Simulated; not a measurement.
# C3H2F4 (SMILES F/C=C/C(F)(F)F): HF/3-21G

What is the electronic atomisation energy of C3H2F4 at HF/3-21G? 

Program for the calculation: unnamed code.

62 further runs of the same task are left out: 62 set aside as unsound or not needed.

### Step 1. Starting point

C3H2F4: 9 atoms, total charge 0, spin state singlet. SMILES: `F/C=C/C(F)(F)F`. The shape is that of a PBE0-D4/def2-TZVP optimisation.

Bond lengths: F1–C2 1.325 Å, C2–C3 1.319 Å, C3–C4 1.485 Å, C4–F5 1.341 Å, C4–F6 1.341 Å, C4–F7 1.339 Å, C2–H8 1.083 Å, C3–H9 1.082 Å. Some angles: F1–C2–C3 121.5°, C2–C3–C4 121.6°, C3–C4–F5 111.3°, C3–C4–F6 111.3°, C3–C4–F7 112.7°, F5–C4–F6 106.6°, F5–C4–F7 107.3°, F6–C4–F7 107.3°, F1–C2–H8 113.1°, C3–C2–H8 125.3°.

### Step 2. A single-point energy at HF/3-21G

File job.yaml:

```yaml
crystal:
  periodic: [false, false, false]
  atoms:
    - {symbol: F, position_ang: [0.590290, -2.058840, 1.419150]}
    - {symbol: C, position_ang: [0.552520, -1.156780, 0.448730]}
    - {symbol: C, position_ang: [-0.245360, -0.108770, 0.511630]}
    - {symbol: C, position_ang: [-0.289000, 0.902920, -0.574830]}
    - {symbol: F, position_ang: [-1.519290, 1.000270, -1.099280]}
    - {symbol: F, position_ang: [0.030820, 2.122030, -0.117010]}
    - {symbol: F, position_ang: [0.551000, 0.620850, -1.578300]}
    - {symbol: H, position_ang: [1.230340, -1.380110, -0.366320]}
    - {symbol: H, position_ang: [-0.901340, 0.058430, 1.356220]}
basis:
  gaussian: {orbitals: 3-21G.json}
total_charge: 0
hamiltonian: {xc: hf}
accuracy: high
output: {orbitals: {seedname: orbitals}}
```

The basis set 3-21G is read from a file made from the Basis Set Exchange's data (not shown).

On the command line:

```console
dft run job.yaml --threads 1 --pin off --max-ram 3480MiB --events-out events.jsonl --progress --plain --runs-dir runs
```

Output:

```text
Warning: RAYON_NUM_THREADS=1 ignored (pool sized by the plan → 1); use --threads N
Functional definition: HF
  name "HF"
  exchange = exact_x
  correlation = 0
1514 factors; integrals over basis functions are off by at most 1.6e-8 eV
mean field evaluation 1: about -13865.7314 eV, gradient 4.2e1 eV
mean field evaluation 2: about -13866.2867 eV, gradient 4.3e1 eV
mean field evaluation 4: about -13870.3921 eV, gradient 3.2e0 eV
mean field evaluation 8: about -13870.4434 eV, gradient 3.0e-1 eV
mean field evaluation 16: about -13870.4438 eV, gradient 1.3e-8 eV
mean field -13870.44380363 eV, -509.7294080591 hartree, gradient 6.1e-8 eV, S^2 0.000000; 0 other end points of the search recorded, 0 dependent functions left out
reference -13870.44380363 eV, -509.7294080591 hartree; 28, 28 occupied and 39, 39 virtual orbitals, 1514 factors
Total energy: -13870.44380363 eV, -509.7294080591 hartree
```

It took 1.2 s on 1 thread of Arm Neoverse V1, shared host; peak memory 0.17 GiB.

### Step 3. The C atom, same level

File job.yaml:

```yaml
basis:
  gaussian:
    orbitals: 3-21G.json
crystal:
  periodic: [false, false, false]
  atoms:
    - symbol: C
      position_ang: [0.000000, 0.000000, 0.000000]
magnetization:
  spin_polarized: true
  initial_magnetization: 2
hamiltonian:
  xc: hf
accuracy: high
```

The basis set 3-21G is read from a file made from the Basis Set Exchange's data (not shown).

Run the same way, it converges to -37.48107 Eh (log not shown).

### Step 4. The F atom

File run.yaml:

```yaml
crystal:
  periodic: [false, false, false]
  atoms:
    - symbol: F
      position_ang: [0.000000, 0.000000, 0.000000]
basis:
  gaussian:
    orbitals: 3-21G.json
magnetization:
  spin_polarized: true
  initial_magnetization: 1
hamiltonian:
  xc: hf
accuracy: high
```

The basis set 3-21G is read from a file made from the Basis Set Exchange's data (not shown).

Run the same way, it converges to -98.84501 Eh (log not shown).

### Step 5. The H atom, same level

File in.yaml:

```yaml
crystal:
  periodic: [false, false, false]
  atoms:
    - {symbol: H, position_ang: [0.000000, 0.000000, 0.000000]}
basis:
  gaussian:
    orbitals: 3-21G.json
magnetization:
  spin_polarized: true
  initial_magnetization: 1
hamiltonian:
  xc: hf
accuracy: high
```

The basis set 3-21G is read from a file made from the Basis Set Exchange's data (not shown).

Run the same way, it converges to -0.49620 Eh (log not shown).

### Step 6. What came out

Level: HF/3-21G.

```
                     quantity          value
       molecule: total energy  -509.72941 Eh
        molecule: HOMO energy      -11.60 eV
        molecule: LUMO energy        3.60 eV
      molecule: HOMO–LUMO gap       15.20 eV
         C atom: total energy   -37.48107 Eh
                 C atom: ⟨S²⟩          2.001
         F atom: total energy   -98.84501 Eh
                 F atom: ⟨S²⟩          0.750
         H atom: total energy    -0.49620 Eh
                 H atom: ⟨S²⟩          0.750
electronic atomisation energy      24.865 eV
```

In words: Taking the molecule apart into free atoms costs 24.86 eV (2399 kJ/mol), before zero-point energy and without spin-orbit coupling. Hartree–Fock lacks the correlation of the bonding pairs, which as a rule makes this value much too low; in minimal bases other errors can mask that. The basis has no polarisation functions, which makes bonds too weak.
